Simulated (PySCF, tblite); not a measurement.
# BH₉O₂Si₃: geometry, infrared bands and NMR shifts

Aim: predict the infrared bands and NMR shifts of BH₉O₂Si₃ (`B[SiH2]O[SiH2]O[SiH3]`).

Programs: tblite 0.8.0 and PySCF 2.14.0, with density-fitted response routines of our own. Each step states its level of theory. These are calculated values for one molecule in the gas phase, unless marked as measured. Atoms count from 0, in the outputs and in this text.

### 1 The molecule as given

15 atoms, charge 0, multiplicity 1; geometry from: force field or distance geometry start.

Bonds of the start (Å): B0–Si1 1.94, Si1–O2 1.70, O2–Si3 1.72, Si3–O4 1.74, O4–Si5 1.72, B0–H6 1.17, B0–H7 1.18, Si1–H8 1.48, Si1–H9 1.47, Si3–H10 1.48, Si3–H11 1.47, Si5–H12 1.48, Si5–H13 1.48, Si5–H14 1.47.

### 2 Optimising the geometry with GFN2-xTB

What the job is given:

```
{"job": {"kind": "relax", "xc": "GFN2-xTB", "basis": "xTB"}, "charge": 0, "multiplicity": 1}
B      3.107300     0.809400     0.143500
Si     1.586500    -0.391200     0.298100
O      0.407300     0.031900    -0.851400
Si    -0.914200    -1.052200    -0.639600
O     -1.691700    -0.780200     0.888700
Si    -2.439700     0.768100     0.759400
H      4.033600     0.692400     0.852400
H      3.087200     1.676200    -0.661400
H      1.049100    -0.281000     1.670200
H      2.055900    -1.771600     0.075300
H     -0.436400    -2.452400    -0.681400
H     -1.876500    -0.903600    -1.734600
H     -3.138300     1.064000     2.031800
H     -1.412200     1.807700     0.538200
H     -3.422400     0.790400    -0.330100
```

Run with:

```bash
$ OMP_NUM_THREADS=1 python probes_run.py task.json out
```

This one command runs all jobs of the session in turn.

Log:

```text
step      E/eV     max force
  0    -525.01152    3.188
  1    -525.30433    2.293
  2    -525.58212    1.918
  3    -525.64747    0.731
  4    -525.71311    0.632
  5    -525.76245    0.711
  6    -525.82427    0.716
  7    -525.86928    0.490
  8    -525.90374    0.474
  9    -525.93424    0.549
 10    -525.96914    0.538
 11    -526.01005    0.528
 12    -526.05385    0.483
 13    -526.09395    0.400
 14    -526.12385    0.417
 15    -526.14514    0.384
 16    -526.16444    0.347
 17    -526.18468    0.398
 18    -526.20526    0.343
 19    -526.22191    0.315
 20    -526.23466    0.303
 21    -526.24606    0.248
 22    -526.25916    0.301
 23    -526.27565    0.387
 24    -526.29315    0.321
 25    -526.30623    0.237
 26    -526.31120    0.308
 27    -526.31879    0.178
 28    -526.32252    0.154
 29    -526.32800    0.133
 30    -526.33146    0.185
 31    -526.33569    0.191
 32    -526.33939    0.127
 33    -526.34230    0.112
 34    -526.34423    0.121
 35    -526.34615    0.166
 36    -526.34836    0.166
 37    -526.35149    0.131
 38    -526.35574    0.143
 39    -526.35979    0.130
 40    -526.36241    0.106
 41    -526.36407    0.105
 42    -526.36552    0.119
 43    -526.36746    0.135
 44    -526.37017    0.125
 45    -526.37392    0.098
 46    -526.37504    0.062
 47    -526.37575    0.068
 48    -526.37650    0.083
 49    -526.37756    0.096
 50    -526.37869    0.099
 51    -526.37946    0.071
 52    -526.37981    0.040
 53    -526.37999    0.045
 54    -526.38017    0.041
 55    -526.38047    0.044
 56    -526.38070    0.050
 57    -526.38094    0.042
 58    -526.38122    0.049
 59    -526.38158    0.050
 60    -526.38193    0.042
 61    -526.38221    0.038
 62    -526.38247    0.042
 63    -526.38278    0.042
 64    -526.38314    0.037
 65    -526.38347    0.050
 66    -526.38372    0.049
 67    -526.38389    0.042
 68    -526.38408    0.047
 69    -526.38432    0.041
 70    -526.38507    0.039
 71    -526.38534    0.037
 72    -526.38559    0.036
 73    -526.38581    0.038
 74    -526.38612    0.038
 75    -526.38650    0.047
 76    -526.38689    0.050
 77    -526.38722    0.038
 78    -526.38749    0.040
 79    -526.38782    0.048
 80    -526.38834    0.077
 81    -526.38922    0.103
 82    -526.38992    0.123
 83    -526.39194    0.079
 84    -526.39424    0.112
 85    -526.39543    0.135
 86    -526.39698    0.104
 87    -526.39813    0.107
 88    -526.39934    0.125
 89    -526.40120    0.079
 90    -526.40288    0.113
 91    -526.40378    0.068
 92    -526.40453    0.079
 93    -526.40526    0.061
 94    -526.40601    0.048
 95    -526.40635    0.050
 96    -526.40654    0.035
 97    -526.40671    0.043
 98    -526.40705    0.033
 99    -526.40732    0.037
100    -526.40765    0.050
101    -526.40794    0.053
102    -526.40825    0.048
103    -526.40856    0.047
104    -526.40895    0.052
105    -526.40954    0.064
106    -526.41031    0.065
107    -526.41106    0.059
108    -526.41153    0.041
109    -526.41176    0.038
110    -526.41198    0.036
111    -526.41236    0.048
112    -526.41285    0.042
113    -526.41327    0.047
114    -526.41353    0.040
115    -526.41376    0.040
116    -526.41403    0.047
117    -526.41467    0.071
118    -526.41533    0.073
119    -526.41599    0.051
120    -526.41643    0.044
121    -526.41680    0.035
122    -526.41703    0.029
123    -526.41718    0.025
124    -526.41732    0.028
125    -526.41750    0.034
126    -526.41772    0.029
127    -526.41789    0.030
128    -526.41799    0.018
129    -526.41803    0.009
```

Relaxation path: (not every step is listed)

```
step  energy from step 0 (eV)  largest force (eV/Å)
   0                   0.0000                3.1876
   1                  -0.2928                2.2934
   2                  -0.5706                1.9179
   3                  -0.6359                0.7311
   4                  -0.7016                0.6323
   5                  -0.7509                0.7108
   6                  -0.8127                0.7156
   7                  -0.8578                0.4901
   8                  -0.8922                0.4737
  19                  -1.2104                0.3148
  30                  -1.3199                0.1849
  41                  -1.3525                0.1054
  52                  -1.3683                0.0400
  63                  -1.3713                0.0421
  74                  -1.3746                0.0385
  85                  -1.3839                0.1352
  96                  -1.3950                0.0348
 107                  -1.3995                0.0585
 118                  -1.4038                0.0731
 124                  -1.4058                0.0283
 125                  -1.4060                0.0341
 126                  -1.4062                0.0295
 127                  -1.4064                0.0297
 128                  -1.4065                0.0179
 129                  -1.4065                0.0092
```

Close pairs (by a distance rule), those that changed most:

```
   bond  before (Å)  after (Å)  change (Å)
 Si3–O4       1.736      1.621      -0.115
 O2–Si3       1.722      1.610      -0.113
 O4–Si5       1.724      1.616      -0.108
 Si1–O2       1.700      1.642      -0.059
Si3–H10       1.480      1.453      -0.027
Si5–H12       1.481      1.463      -0.019
  B0–H7       1.183      1.170      -0.013
Si5–H13       1.478      1.467      -0.011
```

The next job starts from the end point, and lists it.

### 3 Vibrational analysis with GFN2-xTB

What the job is given:

```
{"job": {"kind": "ir", "xc": "GFN2-xTB", "basis": "xTB"}, "charge": 0, "multiplicity": 1}
B      2.449219     0.942291    -0.091564
Si     1.651436    -0.621726     0.768361
O      0.525325    -1.337647    -0.188009
Si    -0.845517    -1.206832    -1.021501
O     -1.830610    -0.113275    -0.342464
Si    -2.133504     0.972740     0.815389
H      3.343400     1.511520     0.404134
H      2.069479     1.355597    -1.118325
H      0.967658    -0.331841     2.047283
H      2.530581    -1.776434     1.027578
H     -1.503554    -2.499496    -0.933181
H     -0.548593    -0.692494    -2.352501
H     -2.246619     0.284858     2.101450
H     -1.038435     1.948125     0.855645
H     -3.394681     1.572604     0.387032
```

Log:

```text
mode    cm-1     km/mol
  1     -21.0      0.91
  2      54.5      0.12
  3      63.6      0.27
  4      76.2      3.06
  5      84.5      0.99
  6      87.8      0.76
  7     110.6      3.42
  8     204.7      8.11
  9     286.8     22.38
 10     354.0     48.34
 11     535.8      8.42
 12     567.5     44.16
 13     585.2     28.11
 14     602.8     28.89
 15     606.3    112.94
 16     628.4     51.13
 17     632.4     18.34
 18     650.4     16.66
 19     684.0      3.81
 20     745.1     13.22
 21     752.4    490.78
 22     766.7    191.87
 23     782.1    411.35
 24     789.6    296.25
 25     798.2    322.11
 26     809.8    116.85
 27     830.9    197.94
 28    1057.6    575.55
 29    1100.9    519.43
 30    1188.8     16.63
 31    2112.9    399.11
 32    2169.4    227.81
 33    2210.6    348.91
 34    2254.8    287.40
 35    2278.8    210.42
 36    2292.7    377.22
 37    2339.1    219.04
 38    2645.9     45.94
 39    2674.5    120.80
```

Which atoms move in the most intense modes:

```
cm⁻¹  km/mol                        atoms
 752   490.8  H11 16 %, H10 15 %, H8 13 %
 782   411.4           H11 46 %, H10 39 %
 798   322.1             H8 46 %, H9 40 %
1058   575.5   O2 58 %, Si3 16 %, O4 16 %
1101   519.4             O4 62 %, O2 19 %
2113   399.1                      H8 88 %
2211   348.9                     H13 91 %
2293   377.2                     H11 89 %
```

### 4 Nuclear shieldings: PBE0/pcSseg-1

Settings changed since step 3:

```diff
@@ -1,2 +1,2 @@
-{"job": {"kind": "ir", "xc": "GFN2-xTB", "basis": "xTB"}, "charge": 0, "multiplicity": 1}
+{"job": {"kind": "nmr", "xc": "PBE0", "basis": "pcSseg-1"}, "charge": 0, "multiplicity": 1}
 B      2.449219     0.942291    -0.091564
```

Level: GIAO PBE0/pcSseg-1 NMR shielding, non-relativistic, gas phase.

Log:

```text
coarse grid: 13712 points
cycle   1  E = -1048.4284382373  dE =  5.003e-01  |g| = 1.027e+00  |ddm| = 3.508e+00
cycle   2  E = -1048.1093880867  dE =  3.191e-01  |g| = 1.648e+00  |ddm| = 2.169e+00
cycle   3  E = -1048.6087458274  dE = -4.994e-01  |g| = 7.690e-02  |ddm| = 1.578e+00
cycle   4  E = -1048.6098985176  dE = -1.153e-03  |g| = 3.104e-02  |ddm| = 1.159e-01
cycle   5  E = -1048.6100581043  dE = -1.596e-04  |g| = 1.386e-02  |ddm| = 3.542e-02
cycle   6  E = -1048.6100912792  dE = -3.317e-05  |g| = 1.437e-03  |ddm| = 1.022e-02
cycle   7  E = -1048.6100917071  dE = -4.279e-07  |g| = 3.102e-04  |ddm| = 1.857e-03
final grid: 117752 points
cycle   8  E = -1048.6629704838  dE = -1.393e-05  |g| = 9.402e-03  |ddm| = 1.853e-02
cycle   9  E = -1048.6629520018  dE =  1.848e-05  |g| = 1.403e-02  |ddm| = 1.603e-02
cycle  10  E = -1048.6629859086  dE = -3.391e-05  |g| = 6.788e-04  |ddm| = 9.987e-03
cycle  11  E = -1048.6629860341  dE = -1.255e-07  |g| = 1.059e-04  |ddm| = 8.171e-04
cycle  12  E = -1048.6629860368  dE = -2.678e-09  |g| = 5.953e-05  |ddm| = 1.618e-04
cycle  13  E = -1048.6629860373  dE = -5.739e-10  |g| = 1.507e-05  |ddm| = 4.950e-05
converged SCF energy = -1048.6629860373

GIAO shielding tensors (ppm)
atom      isotropic    diamagn.    paramagn.     s11        s22        s33       span
  0 B      -20.469     199.917    -220.386   -144.512    -60.440    143.547    288.059
  1 Si     377.570     880.879    -503.309    288.960    371.153    472.597    183.637
  2 O      293.636     401.541    -107.905    247.004    276.001    357.901    110.896
  3 Si     394.301     880.966    -486.665    389.281    396.218    397.404      8.122
  4 O      294.100     401.512    -107.412    238.899    280.057    363.344    124.445
  5 Si     393.076     880.133    -487.058    357.603    363.964    457.660    100.057
  6 H       21.094      30.060      -8.966      7.894     26.172     29.217     21.323
  7 H       20.705      31.696     -10.991      6.414     27.050     28.650     22.236
  8 H       25.776      30.804      -5.028     21.873     25.329     30.127      8.255
  9 H       25.844      28.526      -2.682     21.741     24.672     31.119      9.378
 10 H       26.791      29.117      -2.326     23.148     24.650     32.576      9.429
 11 H       26.537      30.673      -4.136     22.976     24.381     32.253      9.278
 12 H       26.471      30.103      -3.632     23.494     24.811     31.108      7.613
 13 H       26.744      31.933      -5.190     23.530     25.983     30.718      7.188
 14 H       26.549      28.657      -2.108     23.024     24.797     31.825      8.800
```

It took 20 s on 1 thread of Arm Neoverse V1, shared host; peak memory 0.75 GiB.

Shifts follow as δ = σ(reference) − σ, with reference shieldings (ppm) from runs at the same level and on the same kind of geometry: ¹H TMS 31.72, ²⁹Si TMS 349.2, ¹⁷O H2O 336.1, ¹¹B BF3·OEt2 100.1. The references are single molecules in the gas phase, so shifts against H2O, NH3, PH3, H3PO4 or CFCl3 are not on the usual liquid scales and can be off by tens of ppm. Atoms listed in one row are averaged.

```
        atoms                           environment  σ (ppm)  δ (ppm)
       H6, H7      hydrogen on a boron bonded to Si    20.90    10.82
       H8, H9  hydrogen on a silicon bonded to B, O    25.81     5.91
H12, H13, H14     hydrogen on a silicon bonded to O    26.59     5.13
     H10, H11   hydrogen on a silicon bonded to 2 O    26.66     5.05
           B0               boron bonded to Si, 2 H    -20.5    120.5
          Si1           silicon bonded to B, O, 2 H    377.6    -28.4
          Si5              silicon bonded to O, 3 H    393.1    -43.9
          Si3            silicon bonded to 2 O, 2 H    394.3    -45.1
           O2                 oxygen bonded to 2 Si    293.6     42.4
           O4                 oxygen bonded to 2 Si    294.1     42.0
```

Charges from the same density, by scheme (e):

```
atoms  Mulliken    IAO  Hirshfeld  ESP fit
   B0     -0.22  -0.23       0.09     0.27
  Si1      0.68   0.86       0.34     0.38
   O2     -0.74  -0.89      -0.31    -0.40
  Si3      1.06   1.22       0.46     0.64
   O4     -0.73  -0.89      -0.31    -0.42
  Si5      0.72   0.88       0.39     0.53
```

Mayer bond orders: B0–Si1 0.96, Si1–O2 0.86, O2–Si3 0.97, Si3–O4 0.93, O4–Si5 0.93.

### 5 What came out

```
                                                              quantity                        value
                             strongest single infrared mode (GFN2-xTB)        1058 cm⁻¹, 576 km/mol
                                          zero-point energy (GFN2-xTB)                53.5 kcal/mol
¹H shifts against TMS (PBE0/pcSseg-1, means over atoms taken as alike)  10.82, 5.91, 5.13, 5.05 ppm
                           ¹¹B shifts against BF3·OEt2 (PBE0/pcSseg-1)                    120.5 ppm
                               ²⁹Si shifts against TMS (PBE0/pcSseg-1)      -28.4, -43.9, -45.1 ppm
                                ¹⁷O shifts against H2O (PBE0/pcSseg-1)               42.4, 42.0 ppm
```

In words: The optimisation took 129 steps and gained 1.407 eV; among the close pairs (by a distance rule), Si3–O4 changed most, from 1.736 to 1.621 Å. The lowest mode is imaginary (21i cm⁻¹), so the xTB geometry is not a minimum. The strongest single mode, at 1058 cm⁻¹, moves mainly O2. GFN2-xTB is a fitted tight-binding method: band positions and strengths are rough. Its intensities can rank the bands wrongly. At PBE0/pcSseg-1: The largest span, 288 ppm, is at B0, where the paramagnetic term is -220 ppm.
